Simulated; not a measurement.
# Ta3Re: a trial structure relaxed, part 3 of 3

Where does Ta3Re go from the start given, TiAl3 (D0_22) type (I4/mmm, No. 139)?

DFT PBE, scalar-relativistic, plane waves, PAW. Earlier steps stand in the parts before.

### Step 4. Full relaxation

Input file input.yaml:

```yaml
crystal:
  lattice:
    - [-1.9332692036, 1.9332692036, 4.7100950965]
    - [1.9332692036, -1.9332692036, 4.7100950965]
    - [1.9332692036, 1.9332692036, -4.7100950965]
  atoms:
    - { symbol: Ta, position: [0.5, 0.5, 0.0] }
    - { symbol: Ta, position: [0.25, 0.75, 0.5] }
    - { symbol: Ta, position: [0.75, 0.25, 0.5] }
    - { symbol: Re, position: [0.0, 0.0, 0.0] }
basis:
  ecutwfc: 420
kpoints:
  mp_grid: { grid: [16, 16, 16] }
hamiltonian:
  xc: pbe
scf:
  occupations: { method: gaussian, width: 0.1 }
output:
  forces: true
  stress: true
  eigenvalues: true
relax:
  adjacent_minimum: "off"
  f_tol: 0.01
  max_steps: 80
  cell: { stress_tol: 0.05 }
```

Started as:

```console
dft run input.yaml --threads 1 --pin off --max-ram 2560MiB --backend cpu --events-out ev --progress --plain --runs-dir out
```

Log:

```text
Warning: RAYON_NUM_THREADS=1 ignored (pool sized by the plan → 1); use --threads N
Engine: dft, aarch64-unknown-linux-gnu
Pseudopotentials: kind: paw
Pseudopotential: Ta, paw, valence charge 13, recommended cutoff 420 eV (normal), Ta.paw
Pseudopotential: Re, paw, valence charge 15, recommended cutoff 420 eV (normal), Re.paw
Functional definition: PBE
  parameter kappa = 0.804
  parameter beta = 0.06672455060314922
  exchange = pbe_x(kappa = kappa, mu = beta*pi^2/3)
  correlation = pbe_c(beta = beta)
Crystal: 4 atoms, lattice volume = 70.416 Å³
Basis set: ecut = 420 eV, 1371 PW (Γ), exchange–correlation on 80×80×80 points (8 copies of the dense FFT grid, shifted against one another)
Bands: 33, of which v1, the nominal top of the filled ones, is band 27 counted from 1 (26 counted from 0)
Symmetry: 16 space group operations
Space group: I4/mmm (ITA 139), of the structure as read, at distance tolerance 4.1e-5 Å
k-points: 349 of 4096
Non-local potential: Ta, projectors of the file, l = 0: 3, l = 1: 2, l = 2: 2, l = 3: 1
Non-local potential: Re, projectors of the file, l = 0: 3, l = 1: 2, l = 2: 2, l = 3: 1
PAW form: soft (Blöchl's): semilocal exchange-correlation on the pseudo side does not see the compensation charge
PAW one-centre angular grid: Ta, 590 points (default); XC on 64 Gauss nodes
PAW one-centre angular grid: Re, 590 points (default); XC on 64 Gauss nodes
Initial density: superposition of atomic densities (neutral atoms: chi_scale 0, normalization atom), corrected by the library's trained network
Initial wavefunctions: pseudopotential atomic-orbital guess
Functional: x = pbe(κ = 0.804, μ = 0.2195149727645171), c = pbe(β = 0.06672455060314922)
SCF iter   1: F=—  HF=-40664.637532 eV  |F-HF|=—  |Δ(HF+E_count)|=         —  Δρ=1.43e-2  dr2=3.00e-1  ethr=1.77e-3  ⟨swp⟩=4.5  Hψ=40256  notcnv=0
preconditioner: auto → Kerker (q_TF=auto, 2.610 Å⁻¹)  [metal: Δε(μ)=0.001 eV  Ē_g=4.438 eV  σ=0.100 eV  W_gap=0.00  n_scr=22 (ndim 8)  ℏωp=20.8 eV  f_vac=0.000  D(μ)=3.30/eV (n_scr^D=32)]
SCF iter   2: F=—  HF=-40664.612291 eV  |F-HF|=—  |Δ(HF+E_count)|=   2.52e-2  Δρ=7.42e-3  dr2=7.75e-2  ethr=5.56e-4  ⟨swp⟩=1.0  Hψ=14309  notcnv=0  defer=2
SCF iter   3: F=—  HF=-40664.602388 eV  |F-HF|=—  |Δ(HF+E_count)|=   9.90e-3  Δρ=9.43e-4  dr2=5.73e-4  ethr=1.44e-4  ⟨swp⟩=1.9  Hψ=13062  notcnv=0  defer=2
SCF iter   4: F=—  HF=-40664.602280 eV  |F-HF|=—  |Δ(HF+E_count)|=   1.08e-4  Δρ=1.84e-4  dr2=3.81e-5  ethr=1.06e-6  ⟨swp⟩=2.2  Hψ=18672  notcnv=0  defer=3
SCF iter   5: F=—  HF=-40664.602280 eV  |F-HF|=—  |Δ(HF+E_count)|=   8.13e-8  Δρ=4.20e-5  dr2=1.35e-6  ethr=7.06e-8  ⟨swp⟩=2.0  Hψ=13688  notcnv=0  defer=9
SCF iter   6: F=-40664.602279 eV  HF=-40664.602279 eV  |F-HF|=2.30e-8  |Δ(HF+E_count)|=   2.49e-7  Δρ=7.83e-6  dr2=4.98e-8  ethr=1.85e-10  ⟨swp⟩=9.6  Hψ=50104  notcnv=0
SCF 1 converged in 6 iterations: F = -40664.602279 eV  dr2 = 4.98e-8
relax step   1: F+E_penalty+E_count = -40664.60227935 eV  Δ(F+E_penalty+E_count) = +0.000e0 eV  max|allowed force component| = 2.385e-18 eV/Å  Δτ_max = 0.0000 Å  P = +0.047 GPa  Ω = 70.416 Å³  (6 SCF iters, dr2 threshold 1.00e-7 eV, accepted)
Crystal: 4 atoms, lattice volume = 70.571 Å³
Initial density: handed on by an earlier stage of this run
Initial wavefunctions: those handed on with the density
iter 1 solved again at ethr=1.74e-7 eV; its pass at ethr=3.10e-3 eV (dr2=9.39e-5 eV) is discarded
SCF iter   1: F=—  HF=-40664.601932 eV  |F-HF|=—  |Δ(HF+E_count)|=         —  Δρ=4.01e-4  dr2=1.16e-4  ethr=1.74e-7  ⟨swp⟩=3.0  Hψ=60849  notcnv=0
preconditioner: auto → Kerker (q_TF=auto, 2.609 Å⁻¹)  [metal: Δε(μ)=0.005 eV  Ē_g=4.451 eV  σ=0.100 eV  W_gap=0.03  n_scr=22 (ndim 8)  ℏωp=20.7 eV  f_vac=0.000  D(μ)=3.60/eV (n_scr^D=32)]
SCF iter   2: F=—  HF=-40664.601920 eV  |F-HF|=—  |Δ(HF+E_count)|=   1.19e-5  Δρ=2.24e-4  dr2=3.11e-5  ethr=1.74e-7  ⟨swp⟩=1.0  Hψ=11522  notcnv=0
SCF iter   3: F=—  HF=-40664.601914 eV  |F-HF|=—  |Δ(HF+E_count)|=   5.98e-6  Δρ=3.03e-5  dr2=5.16e-7  ethr=5.76e-8  ⟨swp⟩=1.9  Hψ=13226  notcnv=0
iter 4 did not close the SCF: its close was put off for the readings that it lacked (scf_convergence_deferred on its scf_iter line)
SCF iter   4: F=-40664.601914 eV  HF=-40664.601914 eV  |F-HF|=5.64e-9  |Δ(HF+E_count)|=   1.09e-7  Δρ=5.31e-6  dr2=1.58e-8  ethr=9.56e-10  ⟨swp⟩=2.1  Hψ=14465  notcnv=0
iter 5 did not close the SCF: its close was put off for the readings that it lacked (scf_convergence_deferred on its scf_iter line)
SCF iter   5: F=-40664.601914 eV  HF=-40664.601914 eV  |F-HF|=2.55e-10  |Δ(HF+E_count)|=   2.47e-9  Δρ=8.75e-7  dr2=5.74e-10  ethr=2.93e-11  ⟨swp⟩=2.2  Hψ=15079  notcnv=0
SCF iter   6: F=-40664.601914 eV  HF=-40664.601914 eV  |F-HF|=2.91e-11  |Δ(HF+E_count)|=  2.91e-11  Δρ=2.23e-7  dr2=2.58e-11  ethr=1.06e-12  ⟨swp⟩=1.0  Hψ=29611  notcnv=0
SCF 2 converged in 6 iterations: F = -40664.601914 eV  dr2 = 2.58e-11
relax step   2: F+E_penalty+E_count = -40664.60191421 eV  Δ(F+E_penalty+E_count) = +3.651e-4 eV  max|allowed force component| = 2.385e-18 eV/Å  Δτ_max = 0.0000 Å  P = -0.403 GPa  Ω = 70.571 Å³  energy of the carried Pulay correction = -8.263e-5 eV  (6 SCF iters, dr2 threshold 1.18e-7 eV, rejected (line search))
Crystal: 4 atoms, lattice volume = 70.446 Å³
iter 1 solved again at ethr=1.13e-7 eV; its pass at ethr=3.10e-3 eV (dr2=6.09e-5 eV) is discarded
SCF iter   1: F=—  HF=-40664.602315 eV  |F-HF|=—  |Δ(HF+E_count)|=         —  Δρ=2.94e-4  dr2=6.87e-5  ethr=1.13e-7  ⟨swp⟩=3.0  Hψ=60344  notcnv=0
preconditioner: auto → Kerker (q_TF=auto, 2.610 Å⁻¹)  [metal: Δε(μ)=0.004 eV  Ē_g=4.454 eV  σ=0.100 eV  W_gap=0.02  n_scr=22 (ndim 8)  ℏωp=20.8 eV  f_vac=0.000  D(μ)=3.61/eV (n_scr^D=32)]
SCF iter   2: F=—  HF=-40664.602309 eV  |F-HF|=—  |Δ(HF+E_count)|=   5.54e-6  Δρ=1.62e-4  dr2=1.77e-5  ethr=1.13e-7  ⟨swp⟩=1.0  Hψ=11517  notcnv=0
SCF iter   3: F=—  HF=-40664.602307 eV  |F-HF|=—  |Δ(HF+E_count)|=   2.22e-6  Δρ=2.25e-5  dr2=2.75e-7  ethr=3.28e-8  ⟨swp⟩=1.9  Hψ=12950  notcnv=0
SCF iter   4: F=—  HF=-40664.602306 eV  |F-HF|=—  |Δ(HF+E_count)|=   6.45e-7  Δρ=3.78e-6  dr2=8.02e-9  ethr=5.10e-10  ⟨swp⟩=2.1  Hψ=14571  notcnv=0
SCF iter   5: F=—  HF=-40664.602306 eV  |F-HF|=—  |Δ(HF+E_count)|=   1.11e-9  Δρ=6.17e-7  dr2=2.79e-10  ethr=1.48e-11  ⟨swp⟩=2.3  Hψ=15334  notcnv=0
SCF iter   6: F=-40664.602306 eV  HF=-40664.602306 eV  |F-HF|=7.28e-12  |Δ(HF+E_count)|=  7.28e-12  Δρ=1.58e-7  dr2=1.33e-11  ethr=1.00e-12  ⟨swp⟩=4.3  Hψ=35947  notcnv=0
SCF 3 converged in 6 iterations: F = -40664.602306 eV  dr2 = 1.33e-11
relax step   3: F+E_penalty+E_count = -40664.60230615 eV  Δ(F+E_penalty+E_count) = -2.680e-5 eV  max|allowed force component| = 3.469e-18 eV/Å  Δτ_max = 0.0000 Å  P = -0.037 GPa  Ω = 70.446 Å³  energy of the carried Pulay correction = -1.647e-5 eV  (6 SCF iters, accepted)
Initial wavefunctions: pseudopotential atomic-orbital guess (no wavefunctions were taken with the density)
iter 1 solved again at ethr=2.40e-8 eV; its pass at ethr=3.10e-3 eV (dr2=1.29e-5 eV) is discarded
SCF iter   1: F=—  HF=-40664.602316 eV  |F-HF|=—  |Δ(HF+E_count)|=         —  Δρ=1.90e-6  dr2=4.43e-10  ethr=2.40e-8  ⟨swp⟩=4.0  Hψ=73836  notcnv=0
eigensolver tolerance schedule: the retry pair's looser diagonalisation over-reported the residual by 29186.12 of it (diagonalisation noise at 0.29 of the residual, at the tolerance the schedule requests for it); recorded, not acted on — ethr = c·dr2/N_el stays at c = 1.0e-1
preconditioner: auto → Kerker (q_TF=auto, 2.610 Å⁻¹)  [metal: Δε(μ)=0.004 eV  Ē_g=4.454 eV  σ=0.100 eV  W_gap=0.03  n_scr=22 (ndim 8)  ℏωp=20.8 eV  f_vac=0.000  D(μ)=3.62/eV (n_scr^D=32)]
SCF iter   2: F=—  HF=-40664.602320 eV  |F-HF|=—  |Δ(HF+E_count)|=   3.54e-6  Δρ=9.88e-7  dr2=1.17e-10  ethr=1.00e-12  ⟨swp⟩=3.2  Hψ=25239  notcnv=0
iter 3 did not close the SCF: its close was put off for the readings that it lacked (scf_convergence_deferred on its scf_iter line)
SCF iter   3: F=-40664.602320 eV  HF=-40664.602320 eV  |F-HF|=2.18e-11  |Δ(HF+E_count)|=  6.55e-11  Δρ=4.02e-7  dr2=2.02e-11  ethr=1.00e-12  ⟨swp⟩=1.0  Hψ=11517  notcnv=0
iter 4 did not close the SCF: its close was put off for the readings that it lacked (scf_convergence_deferred on its scf_iter line)
SCF iter   4: F=-40664.602320 eV  HF=-40664.602320 eV  |F-HF|=1.46e-11  |Δ(HF+E_count)|=  1.46e-11  Δρ=3.23e-8  dr2=7.64e-13  ethr=1.00e-12  ⟨swp⟩=1.0  Hψ=11517  notcnv=0
iter 5 did not close the SCF: its close was put off for the readings that it lacked (scf_convergence_deferred on its scf_iter line)
SCF iter   5: F=-40664.602320 eV  HF=-40664.602320 eV  |F-HF|=7.28e-12  |Δ(HF+E_count)|=  2.18e-11  Δρ=1.31e-8  dr2=1.71e-13  ethr=1.00e-12  ⟨swp⟩=1.0  Hψ=11517  notcnv=0
iter 6 did not close the SCF: its close was put off for the readings that it lacked (scf_convergence_deferred on its scf_iter line)
SCF iter   6: F=-40664.602320 eV  HF=-40664.602320 eV  |F-HF|=2.18e-11  |Δ(HF+E_count)|=  2.18e-11  Δρ=4.94e-9  dr2=1.75e-14  ethr=1.00e-12  ⟨swp⟩=1.0  Hψ=11517  notcnv=0
SCF iter   7: F=-40664.602320 eV  HF=-40664.602320 eV  |F-HF|=7.28e-12  |Δ(HF+E_count)|=  7.28e-12  Δρ=1.95e-9  dr2=3.81e-15  ethr=1.00e-12  ⟨swp⟩=1.4  Hψ=24652  notcnv=0
SCF 4 converged in 7 iterations: F = -40664.602320 eV  dr2 = 3.81e-15
relax step   4: F+E_penalty+E_count = -40664.60231962 eV  Δ(F+E_penalty+E_count) = -1.347e-5 eV  max|allowed force component| = 3.469e-18 eV/Å  Δτ_max = 0.0000 Å  P = -0.036 GPa  Ω = 70.446 Å³  stress off target by 4.82e-2 GPa  SCF on the basis re-selected at this cell (its energy is not comparable with the rows above)  (7 SCF iters)
basis re-selected at this cell: Δ(F+E_penalty+E_count) = -1.347e-5 eV, ΔP = +0.000 GPa vs the last step (what re-selecting the basis moved, of the pressure what is left beyond the Pulay correction that the steps carried, after the strain that the cell walked since its last selection, with what the two solves' SCF thresholds leave and, on support functions, any second-order correction that the steps lacked; it is no measure of the basis error at this ecutwfc). This SCF's stress stands 4.82e-2 GPa from its target on what of the cell is left free (relax.cell.stress_tol is 5.00e-2 GPa) and its largest allowed force component is 3.47e-18 eV/Å (relax.f_tol is 1.00e-2 eV/Å): within both
SCF converged after 7 iterations
Free energy (F): -40664.602320 eV
Harris-Foulkes:  -40664.602320 eV  (|F-HF|=7.28e-12)
Internal energy: -40664.584244 eV  (E = F + TS)
E sigma→0 (E₀):  -40664.593282 eV
Entropy (-TS):   -0.018076 eV (-4.519 meV/atom)
Fermi energy:    19.474231 eV
--- Per-component energies (eV) ---
  E_band       = -428.561962
  E_kinetic    = 1635.671466
  E_local      = -2554.137484  (includes V_loc(G=0)·N_el)
  E_nonlocal   = 94.127453
  E_hartree    = 896.571440
  E_xc         = -1058.140366
  E_vxc        = -914.647458  (∫ρ·V_xc dr)
  E_paw        = -33849.213992  (= ΣΔE_a)
  E_vpaw       = -482.719187  (= ΣTr[D̂ρ^β])
  E_aug_tail   = 0.000371  (compensation charges beyond the density's cutoff)
  E_ewald      = -5829.463131
  E_smearing   = -0.018076  (= −TS)
  E_closure    = 0.000000  (closes the sum)
  Σ components = -40664.602320   (vs F -40664.602320, Δ=0.00e0)
--- Forces (eV/Å), atoms counted from 1 ---
  atom   1  Ta     0.00000000    -0.00000000     0.00000000
  atom   2  Ta    -0.00000000    -0.00000000    -0.00000000
  atom   3  Ta     0.00000000     0.00000000     0.00000000
  atom   4  Re    -0.00000000     0.00000000     0.00000000
  max |Σ_I F_I| component: 5.69e-29 eV/Å
--- Stress (GPa, compression-positive) ---
       -0.048196       0.000000       0.000000
        0.000000      -0.048196       0.000000
        0.000000       0.000000      -0.012832
  P = ⅓ Tr σ = -0.0364 GPa (-0.364 kbar)
--- Band table (eV; the first three rows and the last of 349) ---
  k-point 0: bands = ["-60.1381", "-48.0659", "-47.8732", "-47.7034", "-22.0352", "-22.0352", "-22.0286", "-14.8765", "-14.8615", "-14.8615", "-14.5731", "-14.5731", "-14.2210", "-14.1832", "-13.8138", "-13.8138", "11.0238", "14.3770", "15.2890", "15.7125", "15.7650", "17.5850", "17.5850", "17.9143", "18.3422", "18.3422", "19.6199", "20.2930", "20.6989", "20.6989", "20.8063", "21.3131", "23.8869"]
  k-point 1: bands = ["-60.1381", "-48.0656", "-47.8701", "-47.7067", "-22.0361", "-22.0335", "-22.0283", "-14.9050", "-14.8322", "-14.8207", "-14.5802", "-14.5791", "-14.2202", "-14.1854", "-13.8635", "-13.8100", "11.1491", "14.4976", "15.3880", "15.8087", "15.8727", "17.4131", "17.6650", "17.9926", "18.0437", "18.4389", "19.7778", "20.0594", "20.5457", "20.6973", "20.9818", "21.5211", "23.7245"]
  k-point 2: bands = ["-60.1380", "-48.0649", "-47.8613", "-47.7162", "-22.0388", "-22.0300", "-22.0276", "-14.9424", "-14.7918", "-14.7036", "-14.5980", "-14.5961", "-14.2181", "-14.1925", "-14.0031", "-13.7992", "11.5112", "14.8152", "15.6809", "16.1109", "16.1915", "16.9846", "17.3887", "17.8815", "18.2764", "18.7214", "19.5388", "20.0322", "20.1009", "20.7716", "21.3305", "21.9059", "23.2949"]
  k-point 348: bands = ["-60.1381", "-48.0607", "-47.8787", "-47.7035", "-22.0358", "-22.0358", "-22.0226", "-14.9068", "-14.9068", "-14.5830", "-14.5138", "-14.5138", "-14.5088", "-14.2168", "-13.8233", "-13.8233", "13.0604", "13.4238", "14.5075", "14.7605", "15.7167", "15.7167", "16.2617", "17.1330", "18.0546", "18.8083", "21.5328", "21.5328", "23.0954", "23.0954", "23.5206", "23.6009", "23.8387"]
--- Relaxed structure (3 steps of the walk, 2 accepted, 1 SCFs on fresh bases) ---
  F+E_penalty+E_count = -40664.60231962 eV   max|allowed force component| = 3.469e-18 eV/Å   (the final SCF, on the basis selected at the relaxed cell)
  cell:  # Å, volume = 70.4464 Å³
    - [-1.9328997579284046, 1.9328997579284046, 4.713899648448184]
    - [1.9328997579284046, -1.9328997579284046, 4.713899648448184]
    - [1.9328997579284046, 1.9328997579284046, -4.713899648448184]
  atoms:
    - { symbol: Ta, position: [0.5, 0.5, 9.85015870933054e-37] }
    - { symbol: Ta, position: [0.25, 0.75, 0.49999999999999994] }
    - { symbol: Ta, position: [0.75, 0.25, 0.49999999999999994] }
    - { symbol: Re, position: [5.01858837046397e-37, 1.1706967740997052e-36, 1.0336586299914763e-36] }
```

Wall time 3 min (1 thread of Arm Neoverse V2, shared host); peak memory 0.83 GiB.

The steps of the relaxation:

```csv
step,energy from step 1 (eV/cell),largest force component (eV/Å),pressure (GPa),volume (Å³)
1,0.0000,0.0000,0.05,70.42
2,0.0004,0.0000,-0.40,70.57
3,0.0000,0.0000,-0.04,70.45
4,0.0000,0.0000,-0.04,70.45
```

Step 1 is the start. Step 4 repeats the geometry before it on a plane-wave basis chosen anew for that cell, so its energy need not be comparable with the rows above. Step 2 was tried and not accepted.

Lengths and angles in the start's conventional setting:

|  | before | after | change |
| --- | --- | --- | --- |
| a (Å) | 3.867 | 3.866 | 0.0 % |
| b (Å) | 3.867 | 3.866 | 0.0 % |
| c (Å) | 9.420 | 9.428 | +0.1 % |
| volume (Å³/atom) | 17.60 | 17.61 | 0.0 % |
| shortest distance (Å) | 2.734 | 2.734 | 0.0 % |
| space group (0.01 Å) | I4/mmm | I4/mmm | same |

Forces and stress were held to the start's 16 operations: a distortion of lower symmetry was not tested.

### Step 5. Changing settings: ecutrho_ratio 9, eigensolver.kind davidson

Input file input.yaml:

```yaml
crystal:
  lattice:
    - [-1.9328997579, 1.9328997579, 4.7138996484]
    - [1.9328997579, -1.9328997579, 4.7138996484]
    - [1.9328997579, 1.9328997579, -4.7138996484]
  atoms:
    - { symbol: Ta, position: [0.5, 0.5, 0.0] }
    - { symbol: Ta, position: [0.25, 0.75, 0.5] }
    - { symbol: Ta, position: [0.75, 0.25, 0.5] }
    - { symbol: Re, position: [0.0, 0.0, 0.0] }
basis:
  ecutwfc: 420
  ecutrho_ratio: 9
kpoints:
  mp_grid: { grid: [16, 16, 16] }
hamiltonian:
  xc: pbe
scf:
  occupations: { method: gaussian, width: 0.1 }
  eigensolver: { kind: davidson }
output:
  forces: true
  eigenvalues: true
  stress: true
```

Started as:

```console
dft run input.yaml --threads 1 --pin off --max-ram 2560MiB --backend cpu --events-out ev --progress --plain --runs-dir out
```

Log, cut to the lines that bear on the results:

```text
Warning: RAYON_NUM_THREADS=1 ignored (pool sized by the plan → 1); use --threads N
[...]
[... 4 set-up lines as earlier in the session ...]
[...]
Crystal: 4 atoms, lattice volume = 70.446 Å³
[...]
--- Forces (eV/Å), atoms counted from 1 ---
  atom   1  Ta     0.00000000     0.00000000     0.00000000
  atom   2  Ta    -0.00000000    -0.00000000    -0.00000000
  atom   3  Ta     0.00000000     0.00000000     0.00000000
  atom   4  Re     0.00000000     0.00000000     0.00000000
[...]
--- Stress (GPa, compression-positive) ---
       -0.048170       0.000000       0.000000
        0.000000      -0.048170      -0.000000
        0.000000       0.000000      -0.012878
  P = ⅓ Tr σ = -0.0364 GPa (-0.364 kbar)
--- Band table (eV; the first three rows and the last of 349) ---
[...]
```

Run time: 66 s. Hardware: 1 thread of Arm Neoverse V2, shared host; peak memory 0.83 GiB.

```
    run     ending  energy change  pressure (GPa)  gap (eV)  force (eV/Å)  cycles   time
 step 4  converged              0             0.0      0.00          0.00       -  3 min
variant  converged   0.0 meV/atom             0.0      0.00          0.00       8   66 s
```

Changing the numerical grids and solver leaves the energy as it was (0.0 meV/atom).

### Step 6. Results

The summary covers parts 1 to 3. Changes of volume or cell count from the first structure of part 1.

Formation energies count from the elements, computed with the same settings in runs not shown here.

| quantity | value |
| --- | --- |
| cell (conventional) | a = 3.866 Å, b = 3.866 Å, c = 9.428 Å, α = 90.00°, β = 90.00°, γ = 90.00° |
| space group | I4/mmm (No. 139) |
| volume | 17.61 Å³/atom |
| gap on the mesh | none (metal) |
| formation energy from the elements | +0.059 eV/atom |

What this shows: The space group stayed I4/mmm, and from the first guess the volume went from 17.02 to 17.61 Å³/atom. The formation energy of +0.06 eV/atom is positive, so the elements lie lower than this structure; another structure of the compound can lie lower. The runs treat Re, Ta without spin-orbit coupling.
